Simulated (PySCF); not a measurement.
**CH₆F₂OSi₂: core binding energies at several levels of theory**

How much do the core binding energies of CH₆F₂OSi₂ (`FC(F)[SiH2]O[SiH3]`) depend on the level of theory, and what does each level cost?

Computed with PySCF 2.14.0, with density-fitted response routines of our own, on a single molecule in the gas phase. Atoms are numbered from 0 throughout.

## Step 1: The starting structure

12 atoms, charge 0, multiplicity 1; geometry from: PBE0-D3(BJ)/def2-SVP.

Bonds of the start (Å): F0–C1 1.36, C1–F2 1.36, C1–Si3 1.92, Si3–O4 1.65, O4–Si5 1.66, C1–H6 1.11, Si3–H7 1.49, Si3–H8 1.49, Si5–H9 1.49, Si5–H10 1.49, Si5–H11 1.49.

## Step 2: Core-electron binding energies: SCAN, X2C

What the job is given:

```
{"job": {"kind": "xps"}, "charge": 0, "multiplicity": 1}
F     -1.146881    -1.427831     0.959982
C     -1.752071    -0.639839     0.026278
F     -3.006208    -0.345756     0.463778
Si    -0.753669     0.986363    -0.149340
O      0.794385     0.591668    -0.568574
Si     2.169824    -0.192616    -0.055317
H     -1.847289    -1.236962    -0.900365
H     -0.809834     1.679861     1.168856
H     -1.356820     1.819726    -1.223334
H      2.576539     0.320729     1.286809
H      1.925456    -1.661716     0.030432
H      3.245973     0.078649    -1.048097
```

Level: delta-SCF UKS SCAN, pcX-2 on the ionised atom, pcseg-1 elsewhere, spin-free X2C.

The run is started by

```console
> OMP_NUM_THREADS=1 python probes_run.py task.json out
```

This one command runs all jobs of the session in turn.

The log of the run:

```text
ground state, core basis on atom 0 (F), 153 functions
  cycle   1  E = -896.73476196  |g| = 9.37e-01
  cycle   2  E = -896.25562160  |g| = 1.87e+00
  cycle   3  E = -896.87603368  |g| = 1.66e-01
  cycle   4  E = -896.88037404  |g| = 1.01e-01
  cycle   5  E = -896.88199554  |g| = 1.62e-02
  cycle   6  E = -896.88205241  |g| = 4.97e-03
  cycle   7  E = -896.88205609  |g| = 1.21e-03
  cycle   8  E = -896.88205437  |g| = 5.09e-04
  cycle   9  E = -896.88205553  |g| = 1.78e-04
  E(ground) = -896.94744023 Eh
hole in F 1s of atom 0
  cycle   1  E = -870.51230880  |g| = 2.58e+00
  cycle   2  E = -869.66492522  |g| = 2.43e+00
  cycle   3  E = -871.12238180  |g| = 7.55e-01
  cycle   4  E = -871.31908688  |g| = 4.78e-01
  cycle   5  E = -871.39476797  |g| = 1.55e-01
  cycle   6  E = -871.40261634  |g| = 4.09e-02
  cycle   7  E = -871.40328466  |g| = 7.32e-03
  cycle   8  E = -871.40329135  |g| = 6.90e-03
  cycle   9  E = -871.40331043  |g| = 1.22e-03
  cycle  10  E = -871.40331063  |g| = 2.84e-04
  E(ion) = -871.47457930 Eh   <S^2> = 0.7572   hole on atom = 1.000   binding energy = 693.152 eV
ground state, core basis on atom 1 (C), 153 functions
  cycle   1  E = -896.84477778  |g| = 9.43e-02
  cycle   2  E = -896.84291031  |g| = 1.32e-01
  cycle   3  E = -896.84558336  |g| = 2.09e-02
  cycle   4  E = -896.84564745  |g| = 7.86e-03
  cycle   5  E = -896.84565928  |g| = 1.43e-03
  cycle   6  E = -896.84565891  |g| = 3.87e-04
  E(ground) = -896.90793984 Eh
hole in C 1s of atom 1
  cycle   1  E = -885.45132139  |g| = 1.50e+00
  cycle   2  E = -878.20017374  |g| = 3.27e+00
  cycle   3  E = -885.55633244  |g| = 9.93e-01
  cycle   4  E = -885.86085743  |g| = 6.05e-01
  cycle   5  E = -885.99563406  |g| = 1.39e-01
  cycle   6  E = -886.00146395  |g| = 5.42e-02
  cycle   7  E = -886.00219993  |g| = 3.25e-02
  cycle   8  E = -886.00255500  |g| = 5.63e-03
  cycle   9  E = -886.00257312  |g| = 1.57e-03
  cycle  10  E = -886.00257419  |g| = 8.78e-04
  cycle  11  E = -886.00257466  |g| = 7.54e-04
  cycle  12  E = -886.00257663  |g| = 2.08e-04
  E(ion) = -886.06634765 Eh   <S^2> = 0.7720   hole on atom = 1.000   binding energy = 295.015 eV
ground state, core basis on atom 3 (Si), 164 functions
  cycle   1  E = -896.93956881  |g| = 2.89e-01
  cycle   2  E = -896.93969282  |g| = 4.24e-02
  cycle   3  E = -896.93973744  |g| = 2.97e-02
  cycle   4  E = -896.93985694  |g| = 3.69e-03
  cycle   5  E = -896.93986040  |g| = 9.03e-04
  cycle   6  E = -896.93986067  |g| = 2.65e-04
  E(ground) = -896.96045796 Eh
hole in Si 1s of atom 3
  cycle   1  E = -827.97679719  |g| = 4.35e+00
  cycle   2  E = -827.29940477  |g| = 2.42e+00
  cycle   3  E = -828.35902236  |g| = 1.04e+00
  cycle   4  E = -828.98619479  |g| = 3.41e-01
  cycle   5  E = -829.00278063  |g| = 2.62e-01
  cycle   6  E = -829.02599632  |g| = 5.19e-02
  cycle   7  E = -829.02670564  |g| = 3.41e-02
  cycle   8  E = -829.02712122  |g| = 7.60e-03
  cycle   9  E = -829.02714487  |g| = 2.49e-03
  cycle  10  E = -829.02714765  |g| = 8.84e-04
  cycle  11  E = -829.02714763  |g| = 4.07e-04
  E(ion) = -829.05700646 Eh   <S^2> = 0.7523   hole on atom = 1.000   binding energy = 1847.747 eV
hole in Si 2p of atom 3
  cycle   1  E = -892.63723632  |g| = 1.24e+00
  cycle   2  E = -892.42108837  |g| = 1.18e+00
  cycle   3  E = -892.89679620  |g| = 3.56e-01
  cycle   4  E = -892.94582902  |g| = 1.62e-01
  cycle   5  E = -892.95349774  |g| = 5.76e-02
  cycle   6  E = -892.95487770  |g| = 2.18e-02
  cycle   7  E = -892.95504681  |g| = 6.61e-03
  cycle   8  E = -892.95505775  |g| = 2.56e-03
  cycle   9  E = -892.95506099  |g| = 4.27e-04
  E(ion) = -892.98760930 Eh   <S^2> = 0.7514   hole on atom = 1.003   binding energy = 108.107 eV
  2p3/2 = 107.860 eV   2p1/2 = 108.485 eV
ground state, core basis on atom 4 (O), 153 functions
  cycle   1  E = -896.87354931  |g| = 1.12e-01
  cycle   2  E = -896.87117690  |g| = 1.34e-01
  cycle   3  E = -896.87395087  |g| = 5.17e-02
  cycle   4  E = -896.87440516  |g| = 5.26e-03
  cycle   5  E = -896.87441627  |g| = 1.37e-03
  cycle   6  E = -896.87441090  |g| = 3.68e-04
  E(ground) = -896.93365608 Eh
hole in O 1s of atom 4
  cycle   1  E = -876.26078750  |g| = 2.23e+00
  cycle   2  E = -875.77059913  |g| = 2.21e+00
  cycle   3  E = -877.03367386  |g| = 4.27e-01
  cycle   4  E = -877.06519163  |g| = 2.84e-01
  cycle   5  E = -877.09139612  |g| = 7.66e-02
  cycle   6  E = -877.09316287  |g| = 2.19e-02
  cycle   7  E = -877.09336277  |g| = 6.07e-03
  cycle   8  E = -877.09337200  |g| = 3.05e-03
  cycle   9  E = -877.09337655  |g| = 1.03e-03
  cycle  10  E = -877.09337724  |g| = 2.01e-04
  E(ion) = -877.15257219 Eh   <S^2> = 0.7621   hole on atom = 1.000   binding energy = 538.271 eV
ground state, core basis on atom 5 (Si), 164 functions
  cycle   1  E = -896.93504268  |g| = 3.10e-01
  cycle   2  E = -896.92931453  |g| = 2.13e-01
  cycle   3  E = -896.93089044  |g| = 1.85e-01
  cycle   4  E = -896.93743007  |g| = 1.66e-02
  cycle   5  E = -896.93747128  |g| = 3.32e-03
  cycle   6  E = -896.93747425  |g| = 1.27e-03
  cycle   7  E = -896.93747504  |g| = 2.80e-04
  E(ground) = -896.95903955 Eh
hole in Si 1s of atom 5
  cycle   1  E = -827.98086690  |g| = 4.35e+00
  cycle   2  E = -826.69237892  |g| = 2.42e+00
  cycle   3  E = -819.82275191  |g| = 3.13e+00
  cycle   4  E = -828.83759929  |g| = 6.07e-01
  cycle   5  E = -828.96119379  |g| = 3.99e-01
  cycle   6  E = -829.01812324  |g| = 1.44e-01
  cycle   7  E = -829.02583433  |g| = 3.80e-02
  cycle   8  E = -829.02628106  |g| = 2.62e-02
  cycle   9  E = -829.02652343  |g| = 9.38e-03
  cycle  10  E = -829.02656043  |g| = 1.93e-03
  cycle  11  E = -829.02656023  |g| = 9.21e-04
  cycle  12  E = -829.02656188  |g| = 2.66e-04
  E(ion) = -829.05576813 Eh   <S^2> = 0.7521   hole on atom = 1.000   binding energy = 1847.742 eV
hole in Si 2p of atom 5
  cycle   1  E = -892.64162589  |g| = 1.23e+00
  cycle   2  E = -891.13335774  |g| = 1.54e+00
  cycle   3  E = -892.67233549  |g| = 7.39e-01
  cycle   4  E = -892.92478502  |g| = 2.13e-01
  cycle   5  E = -892.93972002  |g| = 1.98e-01
  cycle   6  E = -892.95454894  |g| = 3.60e-02
  cycle   7  E = -892.95500018  |g| = 1.56e-02
  cycle   8  E = -892.95507008  |g| = 6.53e-03
  cycle   9  E = -892.95508638  |g| = 1.24e-03
  cycle  10  E = -892.95508703  |g| = 4.84e-04
  E(ion) = -892.98721442 Eh   <S^2> = 0.7514   hole on atom = 1.003   binding energy = 108.079 eV
  2p3/2 = 107.825 eV   2p1/2 = 108.451 eV
```

Run time: 39 s. Hardware: 1 thread of Arm Neoverse V1, shared host; peak memory 0.6 GiB.

The holes in one table. −ε is the ground-state orbital energy:

```csv
hole,stands for,environment,ΔSCF (eV; 2p as the shell's mean),−ε (eV),⟨S²⟩
F1s on F0,"F0, F2",fluorine of a CF2 group,693.15,667.2,0.757
C1s on C1,C1,sp3 CH bonded to 2 F and Si,295.01,277.7,0.772
Si1s on Si3,Si3,"silicon bonded to C, O, 2 H",1847.75,1794.4,0.752
Si2p on Si3,Si3,"silicon bonded to C, O, 2 H",108.07,97.1,0.751
O1s on O4,O4,oxygen bonded to 2 Si,538.27,516.9,0.762
Si1s on Si5,Si5,"silicon bonded to O, 3 H",1847.74,1794.2,0.752
Si2p on Si5,Si5,"silicon bonded to O, 3 H",108.03,96.9,0.751
```

Each hole run stands for the others of its class of like atoms.

With the spin-orbit splitting: Si3 2p3/2 107.86, 2p1/2 108.49 eV; Si5 2p3/2 107.83, 2p1/2 108.45 eV. The table gives each 2p level as the mean over the whole 2p shell (two parts 2p3/2, one part 2p1/2), which differs a little from the single hole in the log.

## Step 3: X-ray photoelectron lines: B3LYP, X2C

Same as in step 2 but for these lines:

```diff
@@ -1,2 +1,2 @@
-{"job": {"kind": "xps"}, "charge": 0, "multiplicity": 1}
+{"job": {"kind": "xps", "xc": "B3LYP"}, "charge": 0, "multiplicity": 1}
 F     -1.146881    -1.427831     0.959982
```

Level: delta-SCF UKS B3LYP, pcX-2 on the ionised atom, pcseg-1 elsewhere, spin-free X2C.

The log of the run:

```text
ground state, core basis on atom 0 (F), 153 functions
  cycle   1  E = -896.87521624  |g| = 9.54e-01
  cycle   2  E = -896.50533557  |g| = 1.72e+00
  cycle   3  E = -897.02840052  |g| = 1.25e-01
  cycle   4  E = -897.03053933  |g| = 8.32e-02
  cycle   5  E = -897.03165528  |g| = 9.53e-03
  cycle   6  E = -897.03167739  |g| = 1.93e-03
  cycle   7  E = -897.03167909  |g| = 6.57e-04
  cycle   8  E = -897.03167839  |g| = 2.53e-04
  E(ground) = -897.03215000 Eh
hole in F 1s of atom 0
  cycle   1  E = -870.67270925  |g| = 2.60e+00
  cycle   2  E = -870.58225208  |g| = 2.18e+00
  cycle   3  E = -871.51631966  |g| = 4.19e-01
  cycle   4  E = -871.52881461  |g| = 3.57e-01
  cycle   5  E = -871.57077800  |g| = 2.65e-02
  cycle   6  E = -871.57100766  |g| = 7.50e-03
  cycle   7  E = -871.57103553  |g| = 1.72e-03
  cycle   8  E = -871.57103600  |g| = 6.44e-04
  cycle   9  E = -871.57103598  |g| = 4.10e-04
  E(ion) = -871.57149518 Eh   <S^2> = 0.7550   hole on atom = 1.000   binding energy = 692.820 eV
ground state, core basis on atom 1 (C), 153 functions
  cycle   1  E = -896.98840604  |g| = 7.30e-02
  cycle   2  E = -896.98753088  |g| = 9.58e-02
  cycle   3  E = -896.98899789  |g| = 1.04e-02
  cycle   4  E = -896.98901314  |g| = 3.04e-03
  cycle   5  E = -896.98901562  |g| = 5.45e-04
  cycle   6  E = -896.98901461  |g| = 1.50e-04
  E(ground) = -896.98899972 Eh
hole in C 1s of atom 1
  cycle   1  E = -885.59970634  |g| = 1.50e+00
  cycle   2  E = -878.48536995  |g| = 3.27e+00
  cycle   3  E = -885.82751372  |g| = 8.42e-01
  cycle   4  E = -886.04143854  |g| = 5.19e-01
  cycle   5  E = -886.14114855  |g| = 1.05e-01
  cycle   6  E = -886.14543712  |g| = 3.21e-02
  cycle   7  E = -886.14573402  |g| = 1.78e-02
  cycle   8  E = -886.14583958  |g| = 3.75e-03
  cycle   9  E = -886.14584728  |g| = 8.82e-04
  cycle  10  E = -886.14584674  |g| = 3.54e-04
  E(ion) = -886.14585128 Eh   <S^2> = 0.7617   hole on atom = 1.000   binding energy = 295.057 eV
ground state, core basis on atom 3 (Si), 164 functions
  cycle   1  E = -897.05573644  |g| = 1.68e-01
  cycle   2  E = -897.05585830  |g| = 4.67e-02
  cycle   3  E = -897.05597461  |g| = 2.94e-02
  cycle   4  E = -897.05611046  |g| = 9.20e-03
  cycle   5  E = -897.05612525  |g| = 1.17e-03
  cycle   6  E = -897.05612526  |g| = 2.51e-04
  E(ground) = -897.05602692 Eh
hole in Si 1s of atom 3
  cycle   1  E = -828.13236740  |g| = 4.39e+00
  cycle   2  E = -828.43107873  |g| = 2.03e+00
  cycle   3  E = -828.99347271  |g| = 6.74e-01
  cycle   4  E = -829.15879068  |g| = 3.36e-01
  cycle   5  E = -829.19478049  |g| = 1.13e-01
  cycle   6  E = -829.20021782  |g| = 2.32e-02
  cycle   7  E = -829.20038491  |g| = 8.45e-03
  cycle   8  E = -829.20040729  |g| = 2.33e-03
  cycle   9  E = -829.20040976  |g| = 3.31e-04
  E(ion) = -829.20035487 Eh   <S^2> = 0.7517   hole on atom = 1.000   binding energy = 1846.447 eV
hole in Si 2p of atom 3
  cycle   1  E = -892.76284213  |g| = 1.23e+00
  cycle   2  E = -892.77474302  |g| = 9.88e-01
  cycle   3  E = -893.05780196  |g| = 2.51e-01
  cycle   4  E = -893.07886001  |g| = 1.12e-01
  cycle   5  E = -893.08281945  |g| = 3.46e-02
  cycle   6  E = -893.08332470  |g| = 1.04e-02
  cycle   7  E = -893.08336254  |g| = 1.94e-03
  cycle   8  E = -893.08336350  |g| = 6.04e-04
  cycle   9  E = -893.08336431  |g| = 1.53e-04
  E(ion) = -893.08330882 Eh   <S^2> = 0.7517   hole on atom = 1.002   binding energy = 108.103 eV
  2p3/2 = 107.860 eV   2p1/2 = 108.480 eV
ground state, core basis on atom 4 (O), 153 functions
  cycle   1  E = -897.01562571  |g| = 7.29e-02
  cycle   2  E = -897.01519448  |g| = 6.39e-02
  cycle   3  E = -897.01570093  |g| = 3.64e-02
  cycle   4  E = -897.01591960  |g| = 2.89e-03
  cycle   5  E = -897.01592243  |g| = 3.54e-04
  E(ground) = -897.01580421 Eh
hole in O 1s of atom 4
  cycle   1  E = -876.41764575  |g| = 2.24e+00
  cycle   2  E = -876.07261632  |g| = 2.16e+00
  cycle   3  E = -877.21656293  |g| = 3.12e-01
  cycle   4  E = -877.23992442  |g| = 1.31e-01
  cycle   5  E = -877.24527732  |g| = 4.04e-02
  cycle   6  E = -877.24576179  |g| = 8.69e-03
  cycle   7  E = -877.24579340  |g| = 1.90e-03
  cycle   8  E = -877.24579421  |g| = 5.91e-04
  cycle   9  E = -877.24579408  |g| = 3.57e-04
  E(ion) = -877.24557089 Eh   <S^2> = 0.7567   hole on atom = 1.000   binding energy = 537.975 eV
ground state, core basis on atom 5 (Si), 164 functions
  cycle   1  E = -897.05340428  |g| = 1.80e-01
  cycle   2  E = -897.05191820  |g| = 1.24e-01
  cycle   3  E = -897.05307528  |g| = 8.75e-02
  cycle   4  E = -897.05447271  |g| = 1.07e-02
  cycle   5  E = -897.05448968  |g| = 1.15e-03
  cycle   6  E = -897.05448904  |g| = 3.94e-04
  E(ground) = -897.05471568 Eh
hole in Si 1s of atom 5
  cycle   1  E = -828.13614230  |g| = 4.38e+00
  cycle   2  E = -826.98896423  |g| = 2.35e+00
  cycle   3  E = -824.83813584  |g| = 2.30e+00
  cycle   4  E = -829.09721943  |g| = 4.62e-01
  cycle   5  E = -829.15734764  |g| = 3.27e-01
  cycle   6  E = -829.19544113  |g| = 1.02e-01
  cycle   7  E = -829.19972862  |g| = 2.10e-02
  cycle   8  E = -829.19988715  |g| = 1.25e-02
  cycle   9  E = -829.19994194  |g| = 3.89e-03
  cycle  10  E = -829.19994756  |g| = 7.26e-04
  cycle  11  E = -829.19994778  |g| = 2.47e-04
  E(ion) = -829.20014783 Eh   <S^2> = 0.7517   hole on atom = 1.000   binding energy = 1846.417 eV
hole in Si 2p of atom 5
  cycle   1  E = -892.76708044  |g| = 1.22e+00
  cycle   2  E = -892.83233599  |g| = 9.18e-01
  cycle   3  E = -893.06761857  |g| = 1.94e-01
  cycle   4  E = -893.07841912  |g| = 1.18e-01
  cycle   5  E = -893.08332074  |g| = 2.43e-02
  cycle   6  E = -893.08359719  |g| = 4.34e-03
  cycle   7  E = -893.08360265  |g| = 1.63e-03
  cycle   8  E = -893.08360506  |g| = 3.76e-04
  E(ion) = -893.08381296 Eh   <S^2> = 0.7516   hole on atom = 1.002   binding energy = 108.054 eV
  2p3/2 = 107.804 eV   2p1/2 = 108.425 eV
```

Wall time 52 s (1 thread of Arm Neoverse V1, shared host); peak memory 0.62 GiB.

The holes in one table. −ε is the ground-state orbital energy:

```csv
hole,stands for,environment,ΔSCF (eV; 2p as the shell's mean),−ε (eV),⟨S²⟩
F1s on F0,"F0, F2",fluorine of a CF2 group,692.82,672.6,0.755
C1s on C1,C1,sp3 CH bonded to 2 F and Si,295.06,281.0,0.762
Si1s on Si3,Si3,"silicon bonded to C, O, 2 H",1846.45,1803.9,0.752
Si2p on Si3,Si3,"silicon bonded to C, O, 2 H",108.07,99.7,0.752
O1s on O4,O4,oxygen bonded to 2 Si,537.98,521.1,0.757
Si1s on Si5,Si5,"silicon bonded to O, 3 H",1846.42,1803.7,0.752
Si2p on Si5,Si5,"silicon bonded to O, 3 H",108.01,99.5,0.752
```

Each hole run stands for the others of its class of like atoms.

With the spin-orbit splitting: Si3 2p3/2 107.86, 2p1/2 108.48 eV; Si5 2p3/2 107.80, 2p1/2 108.42 eV. The table gives each 2p level as the mean over the whole 2p shell (two parts 2p3/2, one part 2p1/2), which differs a little from the single hole in the log.

## Step 4: Core holes by ΔSCF: PBE0, X2C

Same as in step 3 but for these lines:

```diff
@@ -1,2 +1,2 @@
-{"job": {"kind": "xps", "xc": "B3LYP"}, "charge": 0, "multiplicity": 1}
+{"job": {"kind": "xps", "xc": "PBE0"}, "charge": 0, "multiplicity": 1}
 F     -1.146881    -1.427831     0.959982
```

With the program's defaults for keys left out, this is: delta-SCF UKS PBE0, pcX-2 on the ionised atom, pcseg-1 elsewhere, spin-free X2C.

The log of the run:

```text
ground state, core basis on atom 0 (F), 153 functions
  cycle   1  E = -896.27480525  |g| = 8.81e-01
  cycle   2  E = -896.03033552  |g| = 1.46e+00
  cycle   3  E = -896.40866173  |g| = 9.64e-02
  cycle   4  E = -896.40983971  |g| = 6.56e-02
  cycle   5  E = -896.41055852  |g| = 6.90e-03
  cycle   6  E = -896.41056962  |g| = 9.22e-04
  cycle   7  E = -896.41056913  |g| = 4.23e-04
  E(ground) = -896.41107858 Eh
hole in F 1s of atom 0
  cycle   1  E = -870.06939843  |g| = 2.60e+00
  cycle   2  E = -870.09773192  |g| = 2.06e+00
  cycle   3  E = -870.92924759  |g| = 3.72e-01
  cycle   4  E = -870.94173095  |g| = 2.98e-01
  cycle   5  E = -870.97099987  |g| = 2.12e-02
  cycle   6  E = -870.97115312  |g| = 4.64e-03
  cycle   7  E = -870.97116321  |g| = 1.37e-03
  cycle   8  E = -870.97116464  |g| = 7.80e-04
  cycle   9  E = -870.97116482  |g| = 3.17e-04
  E(ion) = -870.97166994 Eh   <S^2> = 0.7557   hole on atom = 1.000   binding energy = 692.242 eV
ground state, core basis on atom 1 (C), 153 functions
  cycle   1  E = -896.36757228  |g| = 9.17e-02
  cycle   2  E = -896.36662128  |g| = 1.05e-01
  cycle   3  E = -896.36836004  |g| = 1.57e-02
  cycle   4  E = -896.36839921  |g| = 2.89e-03
  cycle   5  E = -896.36840032  |g| = 4.12e-04
  E(ground) = -896.36841067 Eh
hole in C 1s of atom 1
  cycle   1  E = -884.99975398  |g| = 1.50e+00
  cycle   2  E = -878.13118581  |g| = 3.18e+00
  cycle   3  E = -885.24208790  |g| = 8.13e-01
  cycle   4  E = -885.45353783  |g| = 4.77e-01
  cycle   5  E = -885.53987124  |g| = 1.08e-01
  cycle   6  E = -885.54471803  |g| = 2.73e-02
  cycle   7  E = -885.54492447  |g| = 1.62e-02
  cycle   8  E = -885.54501300  |g| = 3.65e-03
  cycle   9  E = -885.54502094  |g| = 1.04e-03
  cycle  10  E = -885.54502318  |g| = 4.30e-04
  E(ion) = -885.54505396 Eh   <S^2> = 0.7659   hole on atom = 1.000   binding energy = 294.519 eV
ground state, core basis on atom 3 (Si), 164 functions
  cycle   1  E = -896.43353185  |g| = 2.11e-01
  cycle   2  E = -896.43363885  |g| = 3.81e-02
  cycle   3  E = -896.43367911  |g| = 3.05e-02
  cycle   4  E = -896.43384650  |g| = 7.39e-03
  cycle   5  E = -896.43385623  |g| = 9.73e-04
  cycle   6  E = -896.43385592  |g| = 2.21e-04
  E(ground) = -896.43377572 Eh
hole in Si 1s of atom 3
  cycle   1  E = -827.54196771  |g| = 4.38e+00
  cycle   2  E = -827.98780309  |g| = 1.88e+00
  cycle   3  E = -828.46060521  |g| = 5.82e-01
  cycle   4  E = -828.57948406  |g| = 2.87e-01
  cycle   5  E = -828.60681180  |g| = 8.69e-02
  cycle   6  E = -828.61005219  |g| = 1.66e-02
  cycle   7  E = -828.61013624  |g| = 6.10e-03
  cycle   8  E = -828.61014801  |g| = 1.59e-03
  cycle   9  E = -828.61014860  |g| = 2.64e-04
  E(ion) = -828.61009981 Eh   <S^2> = 0.7518   hole on atom = 1.000   binding energy = 1845.576 eV
hole in Si 2p of atom 3
  cycle   1  E = -892.15422326  |g| = 1.22e+00
  cycle   2  E = -892.21916639  |g| = 9.05e-01
  cycle   3  E = -892.45406996  |g| = 2.22e-01
  cycle   4  E = -892.47075248  |g| = 9.53e-02
  cycle   5  E = -892.47367940  |g| = 2.87e-02
  cycle   6  E = -892.47403023  |g| = 7.92e-03
  cycle   7  E = -892.47405161  |g| = 1.58e-03
  cycle   8  E = -892.47405398  |g| = 5.79e-04
  cycle   9  E = -892.47405460  |g| = 1.56e-04
  E(ion) = -892.47400108 Eh   <S^2> = 0.7521   hole on atom = 1.002   binding energy = 107.751 eV
  2p3/2 = 107.508 eV   2p1/2 = 108.125 eV
ground state, core basis on atom 4 (O), 153 functions
  cycle   1  E = -896.39427869  |g| = 9.38e-02
  cycle   2  E = -896.39399278  |g| = 5.49e-02
  cycle   3  E = -896.39412682  |g| = 4.89e-02
  cycle   4  E = -896.39453106  |g| = 2.18e-03
  cycle   5  E = -896.39453268  |g| = 2.85e-04
  E(ground) = -896.39442024 Eh
hole in O 1s of atom 4
  cycle   1  E = -875.80966544  |g| = 2.24e+00
  cycle   2  E = -875.58504020  |g| = 2.05e+00
  cycle   3  E = -876.61715025  |g| = 2.87e-01
  cycle   4  E = -876.63819302  |g| = 1.06e-01
  cycle   5  E = -876.64168761  |g| = 3.45e-02
  cycle   6  E = -876.64204673  |g| = 6.74e-03
  cycle   7  E = -876.64206523  |g| = 1.74e-03
  cycle   8  E = -876.64206689  |g| = 5.10e-04
  cycle   9  E = -876.64206706  |g| = 3.68e-04
  E(ion) = -876.64187135 Eh   <S^2> = 0.7579   hole on atom = 1.000   binding energy = 537.494 eV
ground state, core basis on atom 5 (Si), 164 functions
  cycle   1  E = -896.43094435  |g| = 2.22e-01
  cycle   2  E = -896.42947642  |g| = 1.22e-01
  cycle   3  E = -896.43003834  |g| = 1.05e-01
  cycle   4  E = -896.43207573  |g| = 7.84e-03
  cycle   5  E = -896.43208434  |g| = 9.27e-04
  cycle   6  E = -896.43208605  |g| = 3.32e-04
  E(ground) = -896.43229344 Eh
hole in Si 1s of atom 5
  cycle   1  E = -827.54567431  |g| = 4.38e+00
  cycle   2  E = -828.07161333  |g| = 1.82e+00
  cycle   3  E = -828.50825576  |g| = 4.85e-01
  cycle   4  E = -828.57976658  |g| = 2.78e-01
  cycle   5  E = -828.60752956  |g| = 7.35e-02
  cycle   6  E = -828.60993023  |g| = 7.00e-03
  cycle   7  E = -828.60994077  |g| = 4.76e-03
  cycle   8  E = -828.60994902  |g| = 7.78e-04
  cycle   9  E = -828.60994932  |g| = 1.72e-04
  E(ion) = -828.61013703 Eh   <S^2> = 0.7518   hole on atom = 1.000   binding energy = 1845.535 eV
hole in Si 2p of atom 5
  cycle   1  E = -892.15831372  |g| = 1.22e+00
  cycle   2  E = -892.26775602  |g| = 8.42e-01
  cycle   3  E = -892.46223996  |g| = 1.69e-01
  cycle   4  E = -892.47058360  |g| = 1.00e-01
  cycle   5  E = -892.47418583  |g| = 2.04e-02
  cycle   6  E = -892.47437854  |g| = 3.35e-03
  cycle   7  E = -892.47438278  |g| = 1.47e-03
  cycle   8  E = -892.47438277  |g| = 3.63e-04
  E(ion) = -892.47457686 Eh   <S^2> = 0.7521   hole on atom = 1.002   binding energy = 107.695 eV
  2p3/2 = 107.445 eV   2p1/2 = 108.063 eV
```

It took 50 s on 1 thread of Arm Neoverse V1, shared host; peak memory 0.62 GiB.

Binding energies by hole, beside the orbital energy of the ground state; the difference holds orbital relaxation and, for a density functional, its self-interaction error:

```csv
hole,stands for,environment,ΔSCF (eV; 2p as the shell's mean),−ε (eV),⟨S²⟩
F1s on F0,"F0, F2",fluorine of a CF2 group,692.24,675.0,0.756
C1s on C1,C1,sp3 CH bonded to 2 F and Si,294.52,282.4,0.766
Si1s on Si3,Si3,"silicon bonded to C, O, 2 H",1845.58,1807.6,0.752
Si2p on Si3,Si3,"silicon bonded to C, O, 2 H",107.71,100.4,0.752
O1s on O4,O4,oxygen bonded to 2 Si,537.49,523.3,0.758
Si1s on Si5,Si5,"silicon bonded to O, 3 H",1845.53,1807.5,0.752
Si2p on Si5,Si5,"silicon bonded to O, 3 H",107.65,100.3,0.752
```

Each hole run stands for the others of its class of like atoms.

With the spin-orbit splitting: Si3 2p3/2 107.51, 2p1/2 108.13 eV; Si5 2p3/2 107.45, 2p1/2 108.06 eV. The table gives each 2p level as the mean over the whole 2p shell (two parts 2p3/2, one part 2p1/2), which differs a little from the single hole in the log.

(Part 1 of 3 ends here.)
